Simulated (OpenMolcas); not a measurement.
**Hf³⁺ among point charges: CASSCF and CASPT2 levels and susceptibility**

Aim: the splitting of the states of Hf³⁺ in the field of 4 point charges, its lowest levels with spin-orbit coupling and its magnetic susceptibility.

Method: state-averaged CASSCF and CASPT2, spin-orbit coupling by RASSI with atomic mean-field integrals. Code: OpenMolcas 26.06.

## (1) Starting point

- Species: Hf³⁺ (hafnium, Z = 72, 69 electrons)
- Basis: ANO-RCC-VDZP [7s6p4d2f1g], 68 functions
- Scalar Hamiltonian: DKH2, point nucleus
- Inactive shells: 1s 2s 2p 3s 3p 3d 4s 4p 4d 4f 5s 5p
- Active space: 1 electron in 5 orbitals (5d)
- Some configurations of this space: 5d
- Orbitals: optimised for each spin and parity, averaged over all roots

Outer shells as boxes (Hund's rule):

5d
```
5d [↑ ][  ][  ][  ][  ]
```

The ion sits among 4 point charges of -1 e arranged as a tetrahedron (Td), 1.95 Å from the ion.

The work runs as a chain of OpenMolcas steps in one folder; each step below is one input file. Labels, J, g values, rates, χT and fits are worked out afterwards by a script from the matrices that RASSI stores.

## (2) One- and two-electron integrals

File a.inp:

```
&GATEWAY
Coord
1

Hf 0.0 0.0 0.0
Basis=ANO-RCC-VDZP
Group=NoSym
NoMove
AngMom=0.0 0.0 0.0
AMFI
XField
4 Angstrom 0
1.125833 1.125833 1.125833 -1.000000
1.125833 -1.125833 -1.125833 -1.000000
-1.125833 1.125833 -1.125833 -1.000000
-1.125833 -1.125833 1.125833 -1.000000
&SEWARD
```

Started as:

```
$ OMP_NUM_THREADS=1 MOLCAS_MEM=1689 MOLCAS_PROJECT=a pymolcas a.inp > a.log
```

Output:

```text
Basis set label: HF.ANO-RCC...7S6P4D2F1G.

      Electronic valence basis set:
      ------------------
      Associated Effective Charge  72.000000 au
      Associated Actual Charge     72.000000 au
      Nuclear Model: Point charge

      Shell  nPrim  nBasis  Cartesian Spherical Contaminant
         s      24       7        X
         p      21       6        X
         d      15       4                 X
         f      11       2                 X
         g       4       1                 X
                  Relativistic Douglas-Kroll-Hess integrals:
                    - DKH order of Hamiltonian: 2
                    - DKH order of Properties : 0
                  Atomic mean-field integrals
```

## (3) Reference wave functions, doublets, 5 roots

File a.inp:

```
&RASSCF
FileOrb=start.orb
Symmetry=1
Spin=2
nActEl=1 0 0
Inactive=34
Ras2=5
CIRoot=5 5 1
SDav=5
CIMx=300
Iter=120 100
PrWF=0.3
OrbListing=Nothing
MaxOrb=0
>>> COPY $Project.JobIph JOB001
```

Started as:

```
$ OMP_NUM_THREADS=1 MOLCAS_MEM=1689 MOLCAS_PROJECT=a pymolcas a.inp > a.log
```

start.orb holds the contracted functions of the basis, ordered by shell, or the orbitals of the step before.

Output:

```text
Wave function specifications:
      -----------------------------

      Number of closed shell electrons          68
      Number of electrons in active shells       1
      Max number of holes in RAS1 space          0
      Max nr of electrons in RAS3 space          0
      Number of inactive orbitals               34
      Number of active orbitals                  5
      Number of secondary orbitals              29
      Spin quantum number                      0.5
      State symmetry                             1
Orbital specifications:
      -----------------------

      Symmetry species                           1
                                                 a
      Frozen orbitals                            0
      Inactive orbitals                         34
      Active orbitals                            5
      RAS1 orbitals                              0
      RAS2 orbitals                              5
      RAS3 orbitals                              0
      Secondary orbitals                        29
      Deleted orbitals                           0
      Number of basis functions                 68
      Number of CSFs                             5
      Number of root(s) required                 5
      Iter CI   SX   CI       RASSCF       Energy    max ROT     max BLB   max BLB  Level Ln srch  Step   QN
          iter iter root      energy       change     param      element    value   shift minimum  type update
 Nr of preliminary CI iterations:   1
      Total energies have been shifted. Add               -15000.00 au
        1   1    7    0   -65.74564211    0.00E+00   9.60E-02   32  42 1  1.05E-01*  0.51   0.00    SX    NO
        2   1    7    0   -65.77334334   -2.77E-02* -5.91E-02   27  56 1 -9.27E-02*  0.52   0.00    SX    NO
        3   1    6    0   -65.77842250   -5.08E-03* -3.57E-02   25  54 1  7.65E-02*  0.51   0.00    SX    NO
        4   1    6    0   -65.78017688   -1.75E-03*  2.53E-02   27  56 1 -6.97E-02*  0.52   0.00    SX    NO
        5   1    6    0   -65.78101988   -8.43E-04*  1.31E-02   25  54 1  6.29E-02*  0.51   0.55    SX   YES
        6   1    6    0   -65.78189615   -8.76E-04*  1.11E-02   27  56 1 -4.89E-02*  0.52   0.57    SX   YES
        7   1    6    0   -65.78236414   -4.68E-04*  5.89E-03   29  58 1  3.97E-02*  0.51   0.56    SX   YES
        8   1    6    0   -65.78261531   -2.51E-04*  2.61E-03   27  56 1 -3.31E-02*  0.52   0.55    LS   YES
        9   1    5    0   -65.78311671   -5.01E-04* -6.53E-03   27  56 1 -9.22E-04*  0.52   1.01    QN   YES
       10   1    5    0   -65.78314300   -2.63E-05* -9.47E-03   35  44 1  4.94E-04*  0.52   2.50    LS   YES
       11   1    5    0   -65.78315901   -1.60E-05*  1.33E-03   29  58 1  6.56E-04*  0.52   1.11    QN   YES
       12   1    5    0   -65.78315979   -7.83E-07*  2.73E-04   34  47 1 -8.76E-05   0.52   1.21    QN   YES
       13   1    4    0   -65.78315987   -8.04E-08*  7.35E-05   29  58 1 -3.87E-05   0.52   1.27    QN   YES
       14   1    3    0   -65.78315988   -7.47E-09  -1.41E-05   29  58 1 -9.12E-06   0.52   1.10    QN   YES
      Convergence after 14 iterations
       15   1    3    0   -65.78315988   -2.69E-10  -1.41E-05   27  35 1  4.13E-06   0.52   1.10    QN   YES
      Natural orbitals and occupation numbers for root  1
      sym 1:   0.000000   0.000000   1.000000   0.000000  -0.000000
      Natural orbitals and occupation numbers for root  2
      sym 1:   1.000000   0.000000  -0.000000   0.000000   0.000000
      Natural orbitals and occupation numbers for root  3
      sym 1:  -0.000000   1.000000   0.000000   0.000000  -0.000000
::    RASSCF root number  1 Total energy: -15065.79559439
::    RASSCF root number  2 Total energy: -15065.79559439
::    RASSCF root number  3 Total energy: -15065.77487021
::    RASSCF root number  4 Total energy: -15065.77487021
::    RASSCF root number  5 Total energy: -15065.77487021
```

## (4) State interaction with spin-orbit coupling

File a.inp:

```
&RASSI
NrOfJobIphs=1 5
1 2 3 4 5
IphNames
JOB001
EJob
SpinOrbit
DIPRint=1.0
SOCoupling=1000.0
Subsets=2
Property=9
'ANGMOM' 1 'ANGMOM' 2 'ANGMOM' 3 'MLTPL  1' 1 'MLTPL  1' 2 'MLTPL  1' 3
'AMFI' 1 'AMFI' 2 'AMFI' 3
SOProperty=3
'ANGMOM' 1 'ANGMOM' 2 'ANGMOM' 3
```

Output:

```text
SPIN-FREE ENERGIES:
  (Shifted by EMIN (a.u.) =     -15065.7955943879)

 SF State       Relative EMIN(au)   Rel lowest level(eV)    D:o, cm**(-1)      L_eff

     1             0.0000000000        0.0000000000              0.0000         1.9
     2             0.0000000000        0.0000000000              0.0000         1.9
     3             0.0207241821        0.5639337225           4548.4322         1.9
     4             0.0207241821        0.5639337225           4548.4322         1.9
     5             0.0207241821        0.5639337225           4548.4322         1.9
     Dipole printing threshold changed to   1.00000000E+00

++ Dipole transition strengths (spin-free states):
   -----------------------------------------------
     for osc. strength at least  1.00000000E+00

  ( Max oscillator strength is only    7.6134538869499380E-004 )
--
Eigenvalues of complex Hamiltonian:
   -----------------------------------
  (Shifted by EMIN (a.u.) =     -15065.7955943879)

 SO State       Relative EMIN(au)   Rel lowest level(eV)    D:o, cm**(-1)     J-value

     1            -0.0051309692        0.0000000001              0.0000         1.3
     2            -0.0051309692        0.0000000000              0.0000         1.3
     3            -0.0051309692        0.0000000000              0.0000         1.3
     4            -0.0051309692        0.0000000001              0.0000         1.3
     5             0.0222488742        0.7450434935           6009.1810         1.7
     6             0.0222488742        0.7450434936           6009.1810         1.8
     7             0.0222488742        0.7450434936           6009.1810         1.8
     8             0.0222488742        0.7450434935           6009.1810         1.7
     9             0.0279367363        0.8998181063           7257.5225         1.8
    10             0.0279367363        0.8998181063           7257.5225         1.8
Weights of the five most important spin-orbit-free states for each spin-orbit state.

 SO State  Total energy (au)           Spin-free states, spin, and weights
 -------------------------------------------------------------------------------------------------------
    1        -0.005131       1 0.5  0.4291    2 0.5  0.3835    4 0.5  0.0645    5 0.5  0.0630    3 0.5  0.0599
    2        -0.005131       2 0.5  0.4263    1 0.5  0.3863    3 0.5  0.0651    5 0.5  0.0618    4 0.5  0.0605
    3        -0.005131       1 0.5  0.4066    2 0.5  0.4060    5 0.5  0.0631    4 0.5  0.0624    3 0.5  0.0620
    4        -0.005131       2 0.5  0.4094    1 0.5  0.4032    3 0.5  0.0629    4 0.5  0.0625    5 0.5  0.0620
    5         0.022249       5 0.5  0.2719    4 0.5  0.2713    3 0.5  0.2694    1 0.5  0.0942    2 0.5  0.0932
    6         0.022249       5 0.5  0.2733    4 0.5  0.2701    3 0.5  0.2692    2 0.5  0.0956    1 0.5  0.0918
    7         0.022249       3 0.5  0.2723    4 0.5  0.2704    5 0.5  0.2699    2 0.5  0.0942    1 0.5  0.0932
    8         0.022249       3 0.5  0.2726    4 0.5  0.2716    5 0.5  0.2684    1 0.5  0.0956    2 0.5  0.0918
    9         0.027937       5 0.5  0.3333    4 0.5  0.3333    3 0.5  0.3333    2 0.5  0.0000    1 0.5  0.0000
   10         0.027937       5 0.5  0.3333    4 0.5  0.3333    3 0.5  0.3333    2 0.5  0.0000    1 0.5  0.0000
 -------------------------------------------------------------------------------------------------------
```

Time for these steps: 3.1 s (1 thread of Arm Neoverse V1, shared host).

Spin-free states, with their symmetry labels:

```csv
state,degeneracy,E (cm-1),free-ion L (%)
2E,2,0,D (100)
2T2,3,4548,D (100)
```

With spin-orbit coupling:

| E (cm-1) | Degeneracy | Label | 2S+1 | g |
| --- | --- | --- | --- | --- |
| 0.0 | 4 | Γ8 | 2 |  |
| 6009 | 4 |  | 2 |  |
| 7258 | 2 |  | 2 | 1.83 1.83 1.83 |

Principal g values are given for doublets only; a zero marks a field direction without first-order Zeeman splitting.

Powder χT (cm³ K/mol): 0.15 at 2 K, 0.15 at 5 K, 0.15 at 10 K, 0.15 at 20 K, 0.15 at 50 K, 0.16 at 100 K, 0.16 at 150 K, 0.17 at 200 K, 0.17 at 250 K, 0.18 at 300 K.

A ligand-field fit to the states below 45000 cm-1 gives 10Dq = -4548 cm-1, the gap between the two states.

Orbitals of the lowest block (energies include the constant potential of the surroundings):

```csv
shell,space,energy (hartree),mean occupation,⟨r²⟩ (bohr²)
1s,inactive,-2409.5687,2.000,0.000463
2s,inactive,-417.3166,2.000,0.00755
2p,inactive,-367.6695,6.000,0.00621
3s,inactive,-97.2407,2.000,0.0495
3p,inactive,-82.0337,6.000,0.0500
3d,inactive,-63.3663,10.000,0.0419
4s,inactive,-20.6723,2.000,0.248
4p,inactive,-15.5643,6.000,0.281
4d,inactive,-8.7097,10.000,0.334
4f,inactive,-1.1000,14.000,0.553
5s,inactive,-2.8871,2.000,1.49
5p,inactive,-1.5368,6.000,2.01
5d,RAS2,,1.000,6.13
```

## (5) CASPT2: IPEA 0.25, imaginary shift 0.1 (closed shells correlated: 4f 5s 5p)

File a.inp:

```
>>> COPY JOB001 $Project.JobIph
&CASPT2
Multistate=5 1 2 3 4 5
NoMult
Frozen=23
IPEA=0.25
Imaginary=0.1
MaxIter=60
WThr=0.0 0.3 0.05
PrWF=0.5
NoMix
```

Started as:

```
$ OMP_NUM_THREADS=1 MOLCAS_MEM=1689 MOLCAS_PROJECT=a pymolcas a.inp > a.log
```

Output:

```text
Orbital specifications:
      -----------------------

      Symmetry species                           1
                                                 a
      Frozen orbitals                           23
      Inactive orbitals                         11
      Active orbitals                            5
      Secondary orbitals                        29
      Deleted orbitals                           0
      Number of basis functions                 68
Type of calculation                        SS-CASPT2
      Fock operator                              state-specific
      IPEA shift                                 0.25
      Real shift                                 0.00
      Imaginary shift                            0.10
      The input orbitals will be transformed to quasi-canonical
Reference energy:      -15065.7955943879
      E2 (Non-variational):      -0.9063097280
      Shift correction:          -0.0001605346
      E2 (Variational):          -0.9064702627
      Total energy:          -15066.7020646505
      Residual norm:              0.0000006444
      Reference weight:           0.90473
      Contributions to the CASPT2 correlation energy
      Active & Virtual Only:         -0.0000000003
      One Inactive Excited:          -0.0355507412
      Two Inactive Excited:          -0.8707589866
Reference energy:      -15065.7955943879
      E2 (Non-variational):      -0.9062974500
      Shift correction:          -0.0001604903
      E2 (Variational):          -0.9064579402
      Total energy:          -15066.7020523281
      Residual norm:              0.0000006411
      Reference weight:           0.90474
      Contributions to the CASPT2 correlation energy
      Active & Virtual Only:         -0.0000000003
      One Inactive Excited:          -0.0355379802
      Two Inactive Excited:          -0.8707594694
::    CASPT2 Root  1     Total energy: -15066.70206465
::    CASPT2 Root  2     Total energy: -15066.70205233
::    CASPT2 Root  3     Total energy: -15066.68229778
::    CASPT2 Root  4     Total energy: -15066.68201130
::    CASPT2 Root  5     Total energy: -15066.68229780
```

Time for this run: 1.8 s (1 thread of Arm Neoverse V1, shared host).

SS-CASPT2: lowest energy less the reference's lowest, -0.9065 hartree; reference weights 0.904 to 0.905.

Spin-free states, with their symmetry labels:

```csv
state,degeneracy,E (cm-1),free-ion L (%)
2E,2,0,D (100)
2T2,3,4358,D (100)
```

With spin-orbit coupling:

```tsv
E (cm-1)	Degeneracy	Label	2S+1	g
0	4	Γ8	2	
5890	4		2	
7100	2		2	1.83 1.83 1.83
```

Powder χT (cm³ K/mol): 0.15 at 2 K, 0.15 at 5 K, 0.15 at 10 K, 0.15 at 20 K, 0.16 at 50 K, 0.16 at 100 K, 0.17 at 150 K, 0.17 at 200 K, 0.17 at 250 K, 0.18 at 300 K.

A ligand-field fit to the states below 45000 cm-1 gives 10Dq = -4358 cm-1, the gap between the two states.

## (6) The methods side by side

A. CASSCF
B. SS-CASPT2, IPEA 0.25, imaginary shift 0.1 (closed shells correlated: 4f 5s 5p)

```csv
method,ground state,first state of that spin (cm-1),first gap with spin-orbit (cm-1),χT at 300 K
A,2E,2T2 4548,6009.2,0.18
B,2E,2T2 4358,5892.0,0.18
```

## (7) What came out

```
                                            quantity                                                                           value
                                              method  SS-CASPT2, IPEA 0.25, imaginary shift 0.1 (closed shells correlated: 4f 5s 5p)
                              spin-free ground state                                                  2E, 2-fold in its orbital part
first state of the same spin within the active space                                                                2T2 at 4360 cm⁻¹
                                        lowest level                                                                       4-fold Γ8
                                          next level                                                                     5892.0 cm⁻¹
                                         χT at 300 K                                                                  0.18 cm³ K/mol
                           effective moment at 300 K                                                                         1.20 μB
```

Cost by method:

```csv
method,time of its own steps,time with the reference
A. CASSCF,3.1 s,3.1 s
"B. SS-CASPT2, IPEA 0.25, imaginary shift 0.1, +4f 5s 5p",1.8 s,4.9 s
```

Times are of one thread on a shared host.

The spin-free ground state (2E) comes to 100 % from free-ion D terms and keeps the highest spin of the shell. χT at 300 K is 0.18, against 0.38 cm³ K/mol for the spin alone, so orbital moment lowers it. A ligand-field fit to the states below 45000 cm-1 gives 10Dq = -4358 cm-1, the gap between the two states. CASPT2 does not keep the components of a term degenerate, and the means are used. An orbital doublet at a regular site is open to a Jahn-Teller distortion, which this geometry leaves out. The field of point charges can differ much from that of real complexes. This is an electrostatic model: the charges have no orbitals.
